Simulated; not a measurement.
# CdO: how the settings move a single-point run

Aim: see which settings change the result for CdO, by how much, and at what cost. The cell is built on a prototype (zincblende) and needn't be the phase found in nature.

Computed with an electronic-structure code (reference: DFT, PBEsol, plane waves, PAW, unless a step's input says otherwise).

1 further run of the same task is left out (it didn't finish).

**1. Starting point**

Symmetry: F-43m, No. 216, cubic system. Conventional cell: a = 5.071 Å, b = 5.071 Å, c = 5.071 Å, α = 90.00°, β = 90.00°, γ = 90.00°. Cd (site symmetry -43m) is surrounded by 4 O at 2.20 Å. O (site symmetry -43m) is surrounded by 4 Cd at 2.20 Å.

Structure file:

```
Cd O
1.0
     0.00000    2.53572    2.53572
     2.53572    0.00000    2.53572
     2.53572    2.53572    0.00000
Cd O
1 1
Direct
  0.00000 0.00000 0.00000
  0.25000 0.25000 0.25000
```

**2. Baseline**

The input, input.yaml:

```yaml
crystal:
  lattice:
    - [0.0, 2.535717771, 2.535717771]
    - [2.535717771, 0.0, 2.535717771]
    - [2.535717771, 2.535717771, 0.0]
  atoms:
    - { symbol: Cd, position: [0.0, 0.0, 0.0] }
    - { symbol: O, position: [0.25, 0.25, 0.25] }
kpoints:
  mp_grid: { grid: [6, 6, 6] }
hamiltonian:
  xc: pbesol
scf:
  occupations: { method: fermi_dirac, width: 0.02 }
  n_extra_bands: 4
output:
  forces: true
  stress: true
  eigenvalues: true
```

Run with:

```console
dft run input.yaml --threads 4 --pin off --max-ram 3686MiB --backend cpu --events-out ev --progress --plain --runs-dir out
```

Excerpt of the output:

```text
[...]
Basis set: ecut = 420 eV, 609 PW (Γ), exchange–correlation on 48×48×48 points (8 copies of the dense FFT grid, shifted against one another)
[...]
k-points: 16 of 216 (time reversal used)
[...]
SCF iter   1: F=—  HF=-8744.367563 eV  |F-HF|=—  |Δ(HF+E_count)|=         —  Δρ=1.48e-2  dr2=6.43e-2  ethr=1.77e-3  ⟨swp⟩=5.1  Hψ=1268  notcnv=0
preconditioner: auto → none  [insulator: Δε(μ)=1.114 eV  Ē_g=14.324 eV  σ=0.020 eV  W_gap=0.67  n_scr=14 (ndim 8)  ℏωp=27.6 eV  f_vac=0.133  D(μ)=0.31/eV (n_scr^D=0)  ε∞_Penn≈4.7]
SCF iter   2: F=—  HF=-8744.362383 eV  |F-HF|=—  |Δ(HF+E_count)|=   5.18e-3  Δρ=1.21e-2  dr2=4.19e-2  ethr=2.47e-4  ⟨swp⟩=2.0  Hψ=608  notcnv=0
[...]
SCF iter   5: F=—  HF=-8744.352437 eV  |F-HF|=—  |Δ(HF+E_count)|=   7.59e-6  Δρ=2.12e-5  dr2=7.61e-8  ethr=1.07e-7  ⟨swp⟩=2.2  Hψ=480  notcnv=0
SCF iter   6: F=-8744.352437 eV  HF=-8744.352437 eV  |F-HF|=2.94e-9  |Δ(HF+E_count)|=   7.70e-8  Δρ=4.06e-6  dr2=1.88e-9  ethr=2.93e-10  ⟨swp⟩=2.2  Hψ=915  notcnv=0
[...]
SCF converged after 6 iterations
Free energy (F): -8744.352437 eV
[...]
E sigma→0 (E₀):  -8744.352258 eV
[...]
Fermi energy:    8.729754 eV
[...]
  P = ⅓ Tr σ = -1.1762 GPa (-11.762 kbar)
[...]
```

It took 0.35 s on 4 threads of an Arm CPU, shared host; peak memory 0.28 GiB.

**3. Variant: occupations.method gaussian, occupations.width 0.05**

Edit input.yaml of step 2 so:

```diff
@@ -13,3 +13,3 @@
 scf:
-  occupations: { method: fermi_dirac, width: 0.02 }
+  occupations: { method: gaussian, width: 0.05 }
   n_extra_bands: 4
```

Run with:

```console
dft run input.yaml --threads 4 --pin off --max-ram 3686MiB --backend cpu --events-out ev --progress --plain --runs-dir out
```

The program printed:

```text
Warning: RAYON_NUM_THREADS=4 ignored (pool sized by the plan → 4); use --threads N
scf.n_extra_bands = 4 over 13 filled bands (N_el = 26.0): the run solves 17 bands
Engine: dft, aarch64-unknown-linux-gnu
Pseudopotentials: kind: paw
Pseudopotential: Cd, paw, valence charge 20, recommended cutoff 420 eV (normal), Cd.paw
Pseudopotential: O, paw, valence charge 6, recommended cutoff 420 eV (normal), O.paw
Functional definition: PBEsol
  exchange = pbesol_x
  correlation = pbesol_c
Crystal: 2 atoms, lattice volume = 32.609 Å³
Basis set: ecut = 420 eV, 609 PW (Γ), exchange–correlation on 48×48×48 points (8 copies of the dense FFT grid, shifted against one another)
Bands: 17, of which v1, the nominal top of the filled ones, is band 13 counted from 1 (12 counted from 0)
Symmetry: 24 space group operations
Space group: F-43m (ITA 216), of the structure as read, at distance tolerance 3.2e-5 Å
k-points: 16 of 216 (time reversal used)
Non-local potential: Cd, projectors of the file, l = 0: 3, l = 1: 2, l = 2: 2, l = 3: 1
Non-local potential: O, projectors of the file, l = 0: 2, l = 1: 2, l = 2: 1
PAW form: soft (Blöchl's): semilocal exchange-correlation on the pseudo side does not see the compensation charge
PAW frozen core: Cd, regenerated for the run's functional, and the local potential with it (the file was generated under x = pbe(κ = 0.804, μ = 0.2195149727645171), c = pbe(β = 0.06672455060314922))
PAW frozen core: O, regenerated for the run's functional, and the local potential with it (the file was generated under x = pbe(κ = 0.804, μ = 0.2195149727645171), c = pbe(β = 0.06672455060314922))
PAW one-centre angular grid: Cd, 590 points (default); XC on 64 Gauss nodes
PAW one-centre angular grid: O, 110 points (default); XC on 64 Gauss nodes
Initial density: superposition of atomic densities (neutral atoms: chi_scale 0, normalization atom), corrected by the library's trained network
Initial wavefunctions: pseudopotential atomic-orbital guess
Functional: x = pbesol(κ = 0.804, μ = 0.12345679012345678), c = pbesol(β = 0.046)
SCF iter   1: F=—  HF=-8744.367566 eV  |F-HF|=—  |Δ(HF+E_count)|=         —  Δρ=1.48e-2  dr2=6.43e-2  ethr=1.77e-3  ⟨swp⟩=6.0  Hψ=1249  notcnv=0
preconditioner: auto → none  [insulator: Δε(μ)=1.114 eV  Ē_g=14.324 eV  σ=0.050 eV  W_gap=0.67  n_scr=14 (ndim 8)  ℏωp=27.6 eV  f_vac=0.133  D(μ)=0.29/eV (n_scr^D=0)  ε∞_Penn≈4.7]
SCF iter   2: F=—  HF=-8744.362383 eV  |F-HF|=—  |Δ(HF+E_count)|=   5.18e-3  Δρ=1.21e-2  dr2=4.19e-2  ethr=2.47e-4  ⟨swp⟩=2.0  Hψ=608  notcnv=0
SCF iter   3: F=—  HF=-8744.352443 eV  |F-HF|=—  |Δ(HF+E_count)|=   9.94e-3  Δρ=1.06e-3  dr2=2.43e-4  ethr=1.61e-4  ⟨swp⟩=2.0  Hψ=414  notcnv=0
SCF iter   4: F=—  HF=-8744.352449 eV  |F-HF|=—  |Δ(HF+E_count)|=   5.96e-6  Δρ=4.77e-4  dr2=2.77e-5  ethr=9.35e-7  ⟨swp⟩=1.6  Hψ=369  notcnv=0
SCF iter   5: F=—  HF=-8744.352440 eV  |F-HF|=—  |Δ(HF+E_count)|=   9.10e-6  Δρ=2.12e-5  dr2=7.57e-8  ethr=1.07e-7  ⟨swp⟩=2.2  Hψ=480  notcnv=0
SCF iter   6: F=-8744.352440 eV  HF=-8744.352440 eV  |F-HF|=2.96e-9  |Δ(HF+E_count)|=   7.68e-8  Δρ=4.06e-6  dr2=1.88e-9  ethr=2.91e-10  ⟨swp⟩=2.1  Hψ=916  notcnv=0
SCF 1 converged in 6 iterations: F = -8744.352440 eV  dr2 = 1.88e-9
SCF converged after 6 iterations
Free energy (F): -8744.352440 eV
Harris-Foulkes:  -8744.352440 eV  (|F-HF|=2.96e-9)
Internal energy: -8744.352083 eV  (E = F + TS)
E sigma→0 (E₀):  -8744.352261 eV
Entropy (-TS):   -0.000357 eV (-0.179 meV/atom)
Fermi energy:    8.731043 eV
--- Per-component energies (eV) ---
  E_band       = -447.715835
  E_kinetic    = 677.848496
  E_local      = -3645.320178  (includes V_loc(G=0)·N_el)
  E_nonlocal   = 86.779019
  E_hartree    = 1661.501125
  E_xc         = -247.088324
  E_vxc        = -312.911291  (∫ρ·V_xc dr)
  E_paw        = -4167.270479  (= ΣΔE_a)
  E_vpaw       = -577.116765  (= ΣTr[D̂ρ^β])
  E_aug_tail   = 0.002408  (compensation charges beyond the density's cutoff)
  E_ewald      = -3111.181398
  E_core_change = 0.377248  (= ΣΔE_core)
  E_smearing   = -0.000357  (= −TS)
  E_closure    = 0.000000  (closes the sum)
  Σ components = -8744.352440   (vs F -8744.352440, Δ=0.00e0)
--- Forces (eV/Å), atoms counted from 1 ---
  atom   1  Cd     0.00000000    -0.00000000     0.00000000
  atom   2  O      0.00000000    -0.00000000     0.00000000
  max |Σ_I F_I| component: 9.71e-17 eV/Å
--- Stress (GPa, compression-positive) ---
       -1.176213       0.000000       0.000000
        0.000000      -1.176213       0.000000
        0.000000       0.000000      -1.176213
  P = ⅓ Tr σ = -1.1762 GPa (-11.762 kbar)
--- Band table (eV; the first three rows and the last of 16) ---
  k-point 0: bands = ["-91.3024", "-52.4232", "-52.4232", "-52.4232", "-8.1136", "1.6845", "1.6845", "1.6845", "2.6248", "2.6248", "8.3317", "8.7158", "8.7158", "8.7158", "20.8838", "20.8838", "20.8838"]
  k-point 1: bands = ["-91.3023", "-52.4247", "-52.4235", "-52.4235", "-8.0398", "1.7641", "1.7641", "1.7786", "2.6186", "2.6186", "7.1991", "8.5548", "8.5548", "9.9313", "18.8535", "20.9926", "20.9926"]
  k-point 2: bands = ["-91.3022", "-52.4278", "-52.4240", "-52.4240", "-7.8956", "1.8819", "1.8819", "2.2393", "2.6707", "2.6707", "5.6256", "8.2165", "8.2165", "11.6669", "16.3098", "20.8545", "20.8545"]
  k-point 15: bands = ["-91.3020", "-52.4284", "-52.4265", "-52.4257", "-7.7399", "1.9371", "2.2759", "2.5310", "2.7100", "3.1254", "5.4826", "6.5287", "6.9487", "14.5923", "15.8819", "18.0874", "18.7372"]
```

Wall time 0.35 s (4 threads of an Arm CPU, shared host); peak memory 0.28 GiB.

Changing the smearing hardly moves the energy: 0.0 meV/atom.

**4. Changed: xc lda**

Edit input.yaml of step 2 so:

```diff
@@ -11,3 +11,3 @@
 hamiltonian:
-  xc: pbesol
+  xc: lda
 scf:
```

Run with:

```console
dft run input.yaml --threads 4 --pin off --max-ram 3686MiB --backend cpu --events-out ev --progress --plain --runs-dir out
```

The program printed:

```text
Warning: RAYON_NUM_THREADS=4 ignored (pool sized by the plan → 4); use --threads N
scf.n_extra_bands = 4 over 13 filled bands (N_el = 26.0): the run solves 17 bands
[... 4 set-up lines as earlier in the session ...]
Functional definition: SPW92
  exchange = slater_x
  correlation = pw_c
Crystal: 2 atoms, lattice volume = 32.609 Å³
Basis set: ecut = 420 eV, 609 PW (Γ)
Bands: 17, of which v1, the nominal top of the filled ones, is band 13 counted from 1 (12 counted from 0)
[... 2 set-up lines as earlier in the session ...]
k-points: 16 of 216 (time reversal used)
[... 9 set-up lines as earlier in the session ...]
Functional: x = slater, c = lda
SCF iter   1: F=—  HF=-8672.569867 eV  |F-HF|=—  |Δ(HF+E_count)|=         —  Δρ=1.88e-2  dr2=1.09e-1  ethr=1.77e-3  ⟨swp⟩=5.1  Hψ=1266  notcnv=0
preconditioner: auto → none  [insulator: Δε(μ)=1.050 eV  Ē_g=14.167 eV  σ=0.020 eV  W_gap=0.67  n_scr=14 (ndim 8)  ℏωp=27.6 eV  f_vac=0.133  D(μ)=0.31/eV (n_scr^D=0)  ε∞_Penn≈4.8]
SCF iter   2: F=—  HF=-8672.557979 eV  |F-HF|=—  |Δ(HF+E_count)|=   1.19e-2  Δρ=1.56e-2  dr2=6.51e-2  ethr=4.19e-4  ⟨swp⟩=2.0  Hψ=608  notcnv=0
SCF iter   3: F=—  HF=-8672.542401 eV  |F-HF|=—  |Δ(HF+E_count)|=   1.56e-2  Δρ=2.14e-3  dr2=9.32e-4  ethr=2.50e-4  ⟨swp⟩=2.0  Hψ=455  notcnv=0
SCF iter   4: F=—  HF=-8672.542167 eV  |F-HF|=—  |Δ(HF+E_count)|=   2.34e-4  Δρ=1.01e-3  dr2=9.01e-5  ethr=3.58e-6  ⟨swp⟩=1.1  Hψ=401  notcnv=0
SCF iter   5: F=—  HF=-8672.542137 eV  |F-HF|=—  |Δ(HF+E_count)|=   3.04e-5  Δρ=5.50e-5  dr2=4.29e-7  ethr=3.47e-7  ⟨swp⟩=2.0  Hψ=481  notcnv=0
SCF iter   6: F=-8672.542137 eV  HF=-8672.542137 eV  |F-HF|=2.53e-9  |Δ(HF+E_count)|=   7.37e-8  Δρ=4.78e-6  dr2=6.24e-9  ethr=3.85e-10  ⟨swp⟩=4.9  Hψ=1083  notcnv=0
SCF 1 converged in 6 iterations: F = -8672.542137 eV  dr2 = 6.24e-9
SCF converged after 6 iterations
Free energy (F): -8672.542137 eV
Harris-Foulkes:  -8672.542137 eV  (|F-HF|=2.53e-9)
Internal energy: -8672.541779 eV  (E = F + TS)
E sigma→0 (E₀):  -8672.541958 eV
Entropy (-TS):   -0.000358 eV (-0.179 meV/atom)
Fermi energy:    8.458913 eV
--- Per-component energies (eV) ---
  E_band       = -453.507550
  E_kinetic    = 677.217704
  E_local      = -3649.158310  (includes V_loc(G=0)·N_el)
  E_nonlocal   = 92.561475
  E_hartree    = 1659.247761
  E_xc         = -246.635591
  E_vxc        = -312.817307  (∫ρ·V_xc dr)
  E_paw        = -4095.459372  (= ΣΔE_a)
  E_vpaw       = -579.807265  (= ΣTr[D̂ρ^β])
  E_aug_tail   = 0.002461  (compensation charges beyond the density's cutoff)
  E_ewald      = -3111.181398
  E_core_change = 0.863490  (= ΣΔE_core)
  E_smearing   = -0.000358  (= −TS)
  E_closure    = -0.000000  (closes the sum)
  Σ components = -8672.542137   (vs F -8672.542137, Δ=0.00e0)
--- Forces (eV/Å), atoms counted from 1 ---
  atom   1  Cd     0.00000000    -0.00000000     0.00000000
  atom   2  O      0.00000000    -0.00000000     0.00000000
  max |Σ_I F_I| component: 1.16e-16 eV/Å
--- Stress (GPa, compression-positive) ---
       -5.232839       0.000000      -0.000000
        0.000000      -5.232839       0.000000
       -0.000000       0.000000      -5.232839
  P = ⅓ Tr σ = -5.2328 GPa (-52.328 kbar)
--- Band table (eV; the first three rows and the last of 16) ---
  k-point 0: bands = ["-91.4474", "-52.6137", "-52.6137", "-52.6137", "-8.1837", "1.4243", "1.4243", "1.4243", "2.3732", "2.3732", "8.0372", "8.4450", "8.4450", "8.4450", "20.4947", "20.4947", "20.4947"]
  k-point 1: bands = ["-91.4473", "-52.6152", "-52.6140", "-52.6140", "-8.1065", "1.5043", "1.5043", "1.5162", "2.3668", "2.3668", "6.9223", "8.2829", "8.2829", "9.6359", "18.4851", "20.6056", "20.6056"]
  k-point 2: bands = ["-91.4472", "-52.6183", "-52.6145", "-52.6145", "-7.9556", "1.6228", "1.6228", "1.9775", "2.4191", "2.4191", "5.3434", "7.9427", "7.9427", "11.3512", "15.9677", "20.4845", "20.4845"]
  k-point 15: bands = ["-91.4470", "-52.6189", "-52.6170", "-52.6162", "-7.7929", "1.6746", "2.0198", "2.2761", "2.4583", "2.8844", "5.1807", "6.2431", "6.6715", "14.2965", "15.4857", "17.7664", "18.3964"]
```

It took 0.36 s on 4 threads of an Arm CPU, shared host; peak memory 0.27 GiB.

Total energies don't compare across a change of functional; the pressure goes from -1.2 to -5.2 GPa. At this fixed cell a lower pressure means that this functional prefers a smaller volume than the reference.

**5. Comparison**

```
                                                   run     ending       energy change  pressure (GPa)  gap (eV)  force (eV/Å)  cycles    time
                                             reference  converged                   0            -1.2      0.00          0.00       6  0.35 s
1: occupations.method gaussian, occupations.width 0.05  converged  0.0 meV/atom (σ→0)            -1.2      0.00          0.00       6  0.35 s
                                             2: xc lda  converged      not comparable            -5.2      0.00          0.00       6  0.36 s
```

Residual by cycle in the longest SCF loop of each run; runs are numbered as in the table. The quantity is the density residual dr2, in eV.

```
cycle  reference   run 1   run 2
    1     0.0643  0.0643   0.109
    2     0.0419  0.0419  0.0651
    3     2.4e-4  2.4e-4  9.3e-4
    4     2.8e-5  2.8e-5  9.0e-5
    5     7.6e-8  7.6e-8  4.3e-7
    6     1.9e-9  1.9e-9  6.2e-9
```

«occupations.method gaussian, occupations.width 0.05» leaves the energy as it was. The pressure spans -5.2 to -1.2 GPa over the reference and the converged variants. Semilocal functionals close small gaps, so the missing gap need not be the real solid's.
